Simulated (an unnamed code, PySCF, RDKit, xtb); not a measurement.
# Which structure has the formula MgNSeS+?, part 2 of 2

Given the formula MgNSeS+ (charge +1) and nothing else, which arrangement of the atoms is the most stable in the gas at 600 K, and what are its properties?

xtb, the unnamed code and PySCF; isolated molecules. The steps go on from the part before.

## Step 12: Density, orbitals and dipole (PBE0/def2-TZVPD)

input.yaml reads:

```yaml
crystal:
  periodic: [false, false, false]
  atoms:
    - {symbol: Mg, position_ang: [-1.033139, 0.661172, 1.671377]}
    - {symbol: "N", position_ang: [-0.610099, -0.193106, 3.508127]}
    - {symbol: S, position_ang: [-0.548161, -1.628413, 3.021448]}
    - {symbol: Se, position_ang: [-0.937848, -1.717844, 0.823332]}
basis:
  gaussian: {orbitals: def2-TZVPD}
total_charge: 1
hamiltonian: {xc: {name: PBE0}}
output: {forces: true, orbitals: {seedname: orbitals}}
```

Command:

```sh
$ dft run input.yaml --threads 1 --pin off --max-ram 2610MiB --events-out events.jsonl --progress --plain --runs-dir runs
```

The log of the run (excerpt; [...] marks lines left out):

```text
Warning: RAYON_NUM_THREADS=1 ignored (pool sized by the plan → 1); use --threads N
Functional definition: PBE0
  name "PBE0"
[...]
1255 factors; their error is unknown
[...]
mean field -83097.28104814 eV, -3053.7687531589 hartree, gradient 1.1e-5 eV, S^2 0.000000; 0 other end points of the search recorded, 0 dependent functions left out
[...]
reference -83097.28109886 eV, -3053.7687550230 hartree; 34, 34 occupied and 141, 141 virtual orbitals, 1255 factors
Total energy: -83097.28109886 eV, -3053.7687550230 hartree
Atom 0 at    -1.033139     0.661172     1.671377 Å, force     0.117372    -0.583866     0.309030 eV/Å
Atom 1 at    -0.610099    -0.193106     3.508127 Å, force     0.003067    -0.633313    -0.347500 eV/Å
Atom 2 at    -0.548161    -1.628413     3.021448 Å, force    -0.197912     1.073007    -0.471971 eV/Å
Atom 3 at    -0.937848    -1.717844     0.823332 Å, force     0.077473     0.144172     0.510441 eV/Å
Dipole moment:    -0.193895     1.532697    -0.183293 e Å
```

Wall time 26 s (1 thread of AMD EPYC (Zen 3), shared host); peak memory 0.49 GiB.

## Step 13: Frequencies after a tight-binding relaxation (GFN2-xTB)

start.xyz reads:

```xyz
4
c821a
Mg    -1.033139     0.661172     1.671377
N     -0.610099    -0.193106     3.508127
S     -0.548161    -1.628413     3.021448
Se    -0.937848    -1.717844     0.823332
```

Command:

```sh
$ xtb start.xyz --gfn 2 --ohess tight --chrg 1
```

The log of the run (excerpt; [...] marks lines left out):

```text
* xtb version 6.7.1
[...]
          :  # basis functions                  34          :
[...]
          :  # electrons                        18          :
[...]
          :  Hamiltonian                  GFN2-xTB          :
[...]
          :  net charge                          1          :
          :  unpaired electrons                  0          :
[...]
   *** convergence criteria satisfied after 19 iterations ***
[...]
   *** GEOMETRY OPTIMIZATION CONVERGED AFTER 7 ITERATIONS ***
[...]
   *** convergence criteria satisfied after 3 iterations ***
[...]
         ::                     SUMMARY                     ::
         :::::::::::::::::::::::::::::::::::::::::::::::::::::
         :: total energy              -9.438940294100 Eh    ::
         :: gradient norm              0.000266628418 Eh/a0 ::
         :: HOMO-LUMO gap              1.211105908669 eV    ::
         ::.................................................::
         :: SCC energy                -9.484167039163 Eh    ::
         :: -> isotropic ES            0.144289968109 Eh    ::
         :: -> anisotropic ES          0.002478040873 Eh    ::
         :: -> anisotropic XC          0.004746870939 Eh    ::
         :: -> dispersion             -0.003509118140 Eh    ::
         :: repulsion energy           0.045226745063 Eh    ::
         :: add. restraining           0.000000000000 Eh    ::
         :: total charge               1.000000000000 e     ::
         :::::::::::::::::::::::::::::::::::::::::::::::::::::
[...]
         9        2.0000           -0.5778706             -15.7247 (HOMO)
        10                         -0.5333633             -14.5136 (LUMO)
[...]
     #   Z          covCN         q      C6AA      α(0)
     1  12 Mg       2.212     0.526   104.041    23.782
     2   7 N        1.663    -0.313    28.728     7.912
     3  16 S        2.548     0.590   119.283    18.382
     4  34 Se       1.771     0.197   229.149    26.379
[...]
molecular dipole:
                 x           y           z       tot (Debye)
 q only:       -1.611      -1.667       3.355
   full:       -1.666      -0.876       3.509      10.120
molecular quadrupole (traceless):
[...]
          | TOTAL ENERGY               -9.438940294086 Eh   |
          | TOTAL ENTHALPY             -9.426876131566 Eh   |
          | TOTAL FREE ENERGY          -9.463068378661 Eh   |
          | GRADIENT NORM               0.000267419751 Eh/α |
[...]
```

## Step 14: Electronic excitations (TD-B3LYP/def2-SVPD)

An in-house driver calls PySCF's response routines at TD-B3LYP/def2-SVPD; it has no typed input.

The log of the run:

```text
coarse grid: 25000 points
cycle   1  E = -3053.7870484760  dE = -4.396e-02  |g| = 4.661e-01  |ddm| = 2.935e+00
cycle   2  E = -3053.6278742209  dE =  1.592e-01  |g| = 9.293e-01  |ddm| = 1.668e+00
cycle   3  E = -3053.8214967793  dE = -1.936e-01  |g| = 3.002e-01  |ddm| = 1.053e+00
cycle   4  E = -3053.8453329715  dE = -2.384e-02  |g| = 1.368e-01  |ddm| = 5.302e-01
cycle   5  E = -3053.8509316221  dE = -5.599e-03  |g| = 1.641e-02  |ddm| = 1.865e-01
cycle   6  E = -3053.8510080640  dE = -7.644e-05  |g| = 7.034e-03  |ddm| = 3.488e-02
cycle   7  E = -3053.8510234422  dE = -1.538e-05  |g| = 1.304e-03  |ddm| = 1.407e-02
cycle   8  E = -3053.8510240624  dE = -6.202e-07  |g| = 3.731e-04  |ddm| = 2.909e-03
final grid: 47344 points
cycle   9  E = -3053.8509511031  dE =  1.939e-07  |g| = 9.410e-04  |ddm| = 1.548e-03
cycle  10  E = -3053.8509476186  dE =  3.484e-06  |g| = 3.605e-03  |ddm| = 4.835e-03
cycle  11  E = -3053.8509513610  dE = -3.742e-06  |g| = 1.520e-04  |ddm| = 3.893e-03
cycle  12  E = -3053.8509513675  dE = -6.476e-09  |g| = 2.799e-05  |ddm| = 2.247e-04
cycle  13  E = -3053.8509513677  dE = -1.628e-10  |g| = 1.623e-05  |ddm| = 4.862e-05
converged SCF energy = -3053.8509513677

Static polarisability (au): isotropic 70.859, principal 45.548 79.319 87.711

Singlet excitations
state   eV       nm        f      main configurations
  1   2.0939    592.1   0.00008   H-1->L 0.99
  2   2.5117    493.6   0.00109   H->L+1 0.99
  3   2.6617    465.8   0.01881   H->L 0.69, H-1->L+1 0.27
  4   2.8745    431.3   0.00579   H-1->L+1 0.72, H->L 0.23
  5   3.3767    367.2   0.00115   H-2->L 0.99
  6   4.3301    286.3   0.00064   H->L+2 0.99
  7   4.3924    282.3   0.21052   H-2->L+1 0.91
  8   5.0895    243.6   0.05690   H-1->L+2 0.68, H->L+3 0.15, H-2->L+2 0.09

Triplet excitations (Tamm-Dancoff, eV): 1.5014 1.5433 2.3333
```

The roots found:

| excited state | energy (eV) | strength |
| --- | --- | --- |
| 1 | 2.094 | 0.0001 |
| 2 | 2.512 | 0.0011 |
| 3 | 2.662 | 0.0188 |
| 4 | 2.874 | 0.0058 |
| 5 | 3.377 | 0.0011 |
| 6 | 4.330 | 0.0006 |
| 7 | 4.392 | 0.2105 |
| 8 | 5.090 | 0.0569 |

## Step 15: NMR shieldings (GIAO PBE0/pcSseg-1)

An in-house driver calls PySCF's response routines at GIAO PBE0/pcSseg-1; it has no typed input.

The log of the run:

```text
coarse grid: 25000 points
cycle   1  E = -3053.3590204130  dE = -1.446e-01  |g| = 7.597e-01  |ddm| = 2.721e+00
cycle   2  E = -3053.2733845006  dE =  8.564e-02  |g| = 8.264e-01  |ddm| = 1.138e+00
cycle   3  E = -3053.3486874830  dE = -7.530e-02  |g| = 5.349e-01  |ddm| = 9.498e-01
cycle   4  E = -3053.4072242253  dE = -5.854e-02  |g| = 1.876e-01  |ddm| = 5.945e-01
cycle   5  E = -3053.4185245129  dE = -1.130e-02  |g| = 5.400e-02  |ddm| = 2.822e-01
cycle   6  E = -3053.4192240666  dE = -6.996e-04  |g| = 3.588e-03  |ddm| = 5.753e-02
cycle   7  E = -3053.4192275547  dE = -3.488e-06  |g| = 1.376e-03  |ddm| = 7.021e-03
final grid: 47344 points
cycle   8  E = -3053.4191945855  dE = -4.536e-08  |g| = 1.604e-03  |ddm| = 3.231e-03
cycle   9  E = -3053.4191917817  dE =  2.804e-06  |g| = 3.706e-03  |ddm| = 4.285e-03
cycle  10  E = -3053.4191949070  dE = -3.125e-06  |g| = 1.099e-03  |ddm| = 3.881e-03
cycle  11  E = -3053.4191952159  dE = -3.089e-07  |g| = 1.088e-04  |ddm| = 1.244e-03
cycle  12  E = -3053.4191952187  dE = -2.780e-09  |g| = 4.515e-05  |ddm| = 1.409e-04
cycle  13  E = -3053.4191952192  dE = -5.166e-10  |g| = 2.726e-05  |ddm| = 7.645e-05
converged SCF energy = -3053.4191952192

GIAO shielding tensors (ppm)
atom      isotropic    diamagn.    paramagn.     s11        s22        s33       span
  0 Mg     601.639     706.374    -104.736    567.127    569.161    668.628    101.501
  1 N     -787.036     334.288   -1121.323  -1766.138   -599.317      4.348   1770.486
  2 S     -643.893    1052.924   -1696.817  -1349.663   -591.503      9.486   1359.149
  3 Se   -1130.199    3001.180   -4131.380  -3615.315  -1765.964   1990.681   5605.995
```

Isotropic shieldings (absolute, not shifts; non-relativistic, which misses 10 ppm and more beside bromine and heavier atoms):

| atoms | shielding (ppm) |
| --- | --- |
| Mg1 | 601.6 |
| N2 | -787.0 |
| S3 | -643.9 |
| Se4 | -1130.2 |

## Step 16: One electron fewer at the same geometry (PBE0/def2-TZVPD)

input.yaml, as its differences from that of step 12:

```diff
@@ -9,4 +9,4 @@
   gaussian: {orbitals: def2-TZVPD}
-total_charge: 1
+total_charge: 2
+magnetization: {spin_polarized: true, initial_magnetization: 1}
 hamiltonian: {xc: {name: PBE0}}
-output: {forces: true, orbitals: {seedname: orbitals}}
```

Command:

```sh
$ dft run input.yaml --threads 1 --pin off --max-ram 2610MiB --events-out events.jsonl --progress --plain --runs-dir runs
```

The log of the run:

```text
Warning: RAYON_NUM_THREADS=1 ignored (pool sized by the plan → 1); use --threads N
Functional definition: PBE0
  name "PBE0"
  parameter a = 0.25
  parameter kappa = 0.804
  parameter beta = 0.06672455060314922
  exchange = (1 - a)*pbe_x(kappa = kappa, mu = beta*pi^2/3) + a*exact_x
  correlation = pbe_c(beta = beta)
1255 factors; their error is unknown
mean field evaluation 1: about -83033.9866 eV, gradient 9.7e1 eV
mean field evaluation 2: about -82688.8078 eV, gradient 2.1e2 eV
mean field evaluation 4: about -83075.3420 eV, gradient 3.9e1 eV
mean field evaluation 8: about -83082.5889 eV, gradient 4.0e-1 eV
mean field evaluation 16: about -83082.9583 eV, gradient 1.1e-1 eV
mean field evaluation 32: about -83082.9585 eV, gradient 8.7e-5 eV
mean field evaluation 64: about -83081.9445 eV, gradient 5.6e0 eV
mean field -83083.16151697 eV, -3053.2498699590 hartree, gradient 7.2e-6 eV, S^2 0.777094; 12 other end points of the search recorded, 0 dependent functions left out
reference -83083.16155677 eV, -3053.2498714218 hartree; 34, 33 occupied and 141, 142 virtual orbitals, 1255 factors
Total energy: -83083.16155677 eV, -3053.2498714218 hartree
```

Run time: 4.1 min. Hardware: 1 thread of AMD EPYC (Zen 3), shared host; peak memory 0.9 GiB.

Difference from the parent: 14.12 eV.

## Step 17: One electron more at the same geometry (PBE0/def2-TZVPD)

input.yaml reads:

```yaml
crystal:
  periodic: [false, false, false]
  atoms:
    - {symbol: Mg, position_ang: [-1.033139, 0.661172, 1.671377]}
    - {symbol: N, position_ang: [-0.610099, -0.193106, 3.508127]}
    - {symbol: S, position_ang: [-0.548161, -1.628413, 3.021448]}
    - {symbol: Se, position_ang: [-0.937848, -1.717844, 0.823332]}
basis:
  gaussian: {orbitals: def2-TZVPD}
magnetization: {spin_polarized: true, initial_magnetization: 1}
hamiltonian: {xc: pbe0}
scf: {lower_state_search: off}
```

Command:

```sh
$ dft run input.yaml --threads 1 --pin off --max-ram 2610MiB --events-out events.jsonl --progress --plain --runs-dir runs
```

The log of the run (excerpt; [...] marks lines left out):

```text
Warning: RAYON_NUM_THREADS=1 ignored (pool sized by the plan → 1); use --threads N
Functional definition: PBE0
  name "PBE0"
[...]
1255 factors; their error is unknown
[...]
mean field -83103.89809142 eV, -3054.0119250143 hartree, gradient 3.0e-6 eV, S^2 0.792950; 0 other end points of the search recorded, 0 dependent functions left out
reference -83103.89813576 eV, -3054.0119266439 hartree; 35, 34 occupied and 140, 141 virtual orbitals, 1255 factors
Total energy: -83103.89813576 eV, -3054.0119266439 hartree
Checks for a lower state left out: stability, starts, cluster_reference, orbital_swaps, neighbouring_geometries, increment
```

Run time: 64 s. Hardware: 1 thread of AMD EPYC (Zen 3), shared host; peak memory 0.63 GiB.

Parent less the species with the added electron: 6.62 eV.

## Step 18: The triplet at the same geometry (PBE0/def2-TZVPD)

input.yaml reads:

```yaml
crystal:
  periodic: [false, false, false]
  atoms:
    - {symbol: Mg, position_ang: [-1.033139, 0.661172, 1.671377]}
    - {symbol: "N", position_ang: [-0.610099, -0.193106, 3.508127]}
    - {symbol: S, position_ang: [-0.548161, -1.628413, 3.021448]}
    - {symbol: Se, position_ang: [-0.937848, -1.717844, 0.823332]}
basis:
  gaussian:
    orbitals: def2-TZVPD
total_charge: 1
magnetization:
  spin_polarized: true
  initial_magnetization: 2
hamiltonian:
  xc: {name: PBE0}
```

Command:

```sh
$ dft run input.yaml --threads 1 --pin off --max-ram 2610MiB --events-out events.jsonl --progress --plain --runs-dir runs
```

The log of the run:

```text
Warning: RAYON_NUM_THREADS=1 ignored (pool sized by the plan → 1); use --threads N
Functional definition: PBE0
  name "PBE0"
  parameter a = 0.25
  parameter kappa = 0.804
  parameter beta = 0.06672455060314922
  exchange = (1 - a)*pbe_x(kappa = kappa, mu = beta*pi^2/3) + a*exact_x
  correlation = pbe_c(beta = beta)
1255 factors; their error is unknown
mean field evaluation 1: about -83069.1561 eV, gradient 7.2e1 eV
mean field evaluation 2: about -82868.9593 eV, gradient 1.4e2 eV
mean field evaluation 4: about -83091.2387 eV, gradient 2.7e1 eV
mean field evaluation 8: about -83095.4662 eV, gradient 8.0e-1 eV
mean field evaluation 16: about -83095.8308 eV, gradient 6.1e-3 eV
mean field evaluation 32: about -83095.8308 eV, gradient 6.1e-5 eV
mean field -83095.83077621 eV, -3053.7154566486 hartree, gradient 3.1e-6 eV, S^2 2.022185; 4 other end points of the search recorded, 0 dependent functions left out
reference -83095.83082341 eV, -3053.7154583833 hartree; 35, 33 occupied and 140, 142 virtual orbitals, 1255 factors
Total energy: -83095.83082341 eV, -3053.7154583833 hartree
```

Wall time 2.4 min (1 thread of AMD EPYC (Zen 3), shared host); peak memory 0.91 GiB.

It lies 1.45 eV above the singlet.

## Step 19: Stability of the closed-shell solution (PBE0/def2-SVP)

run.py reads:

```python
from pyscf import gto, dft

mol = gto.M(
    atom=[
    ('Mg', (-1.033139, 0.661172, 1.671377)),
    ('N', (-0.610099, -0.193106, 3.508127)),
    ('S', (-0.548161, -1.628413, 3.021448)),
    ('Se', (-0.937848, -1.717844, 0.823332)),
],
    charge=1,
    basis='def2-svp',
    verbose=3,
    spin=0,
    max_memory=1860,
)

calc0 = dft.RKS(mol)
calc0.xc = 'pbe0'
calc0 = calc0.density_fit(auxbasis='def2-universal-jkfit')
calc0.grids.level = 3
calc0.max_cycle = 100
calc0.kernel()
if not calc0.converged:
    calc0 = calc0.newton().run(calc0.mo_coeff, calc0.mo_occ)

e_final = calc0.e_tot
print('E(%s) = %.9f' % ('PBE0', e_final))
mo_i, mo_e, stable_i, stable_e = calc0.stability(internal=True, external=True, return_status=True)
print('stable: internal', stable_i, 'external', stable_e)
```

Command:

```sh
$ OMP_NUM_THREADS=1 python run.py
```

The log of the run:

```text
converged SCF energy = -3053.17942835411
E(PBE0) = -3053.179428354
<class 'pyscf.df.df_jk.DFRKS'> wavefunction is stable in the internal stability analysis
<class 'pyscf.df.df_jk.DFRKS'> wavefunction is stable in the real -> complex stability analysis
<class 'pyscf.df.df_jk.DFRKS'> wavefunction is stable in the RHF/RKS -> UHF/UKS stability analysis
stable: internal True external True
```

## Step 20: Summary of results

The summary covers parts 1 to 2.

| quantity | value |
| --- | --- |
| lowest structure found | [N]1[Mg][Se][S]1 ‡, singlet, Cs |
| next finalist | [N]1[Mg][S][Se]1 ‡, singlet, 7.0 kcal/mol higher in G |
| share at equilibrium, among the finalists | 99.7 % |
| funnel | 29 starts, 13 minima at GFN2-xTB, 14 screening runs, 3 relaxed, 3 ranked |
| harmonic wavenumbers, lowest and highest (PBE0-D3(BJ)/def2-SVP) | 242 and 1162 cm⁻¹ |
| rotational constants, same geometry | 0.1664, 0.088, 0.05756 cm⁻¹ |
| HOMO energy (PBE0/def2-TZVPD) | -12.12 eV |
| LUMO energy (PBE0/def2-TZVPD) | -8.43 eV |
| HOMO–LUMO gap (PBE0/def2-TZVPD) | 3.69 eV |
| lowest excitation (TD-B3LYP/def2-SVPD) | 2.09 eV (f = 0.000) |
| strongest of the states computed, same level | 4.39 eV (f = 0.211) |
| lowest triplet excitation, same level, Tamm-Dancoff | 1.50 eV |
| vertical ionisation energy | 14.12 eV |
| vertical recombination energy (electron added) | 6.62 eV |
| vertical triplet less singlet | +1.45 eV |

In words: `[N]1[Mg][Se][S]1` ‡ comes out lowest. The margin of 7.0 kcal/mol over the next finalist is beyond the usual error of the last level; it says nothing of structures that weren't ranked. HF/STO-3G, r2SCAN-D4/def2-SVP, PBE0-D3(BJ)/def2-SVP, HF/def2-TZVPP and MP2/def2-TZVPP already put its bonding pattern lowest among the structures in one piece; GFN2-xTB favours the singlet N1=[Se+][Mg][S]1. A large T1 diagnostic among the finalists warns that one reference determinant may not suffice. It concerns: the winner; the finalist [N]1[Mg][S][Se]1 ‡ (singlet); the finalist N1=[Se+][Mg][S]1 (singlet). One minimum inside the window was never screened. Lowest found is not proven lowest: the search is finite, and each finalist counts with one conformer. Bonds to the alkali or alkaline-earth atom are largely ionic, and its place along soft bends is ill-defined.

‡ marks the bonded skeleton alone, with all bonds drawn single: no Lewis structure was assigned that passes a check against the bond lengths.
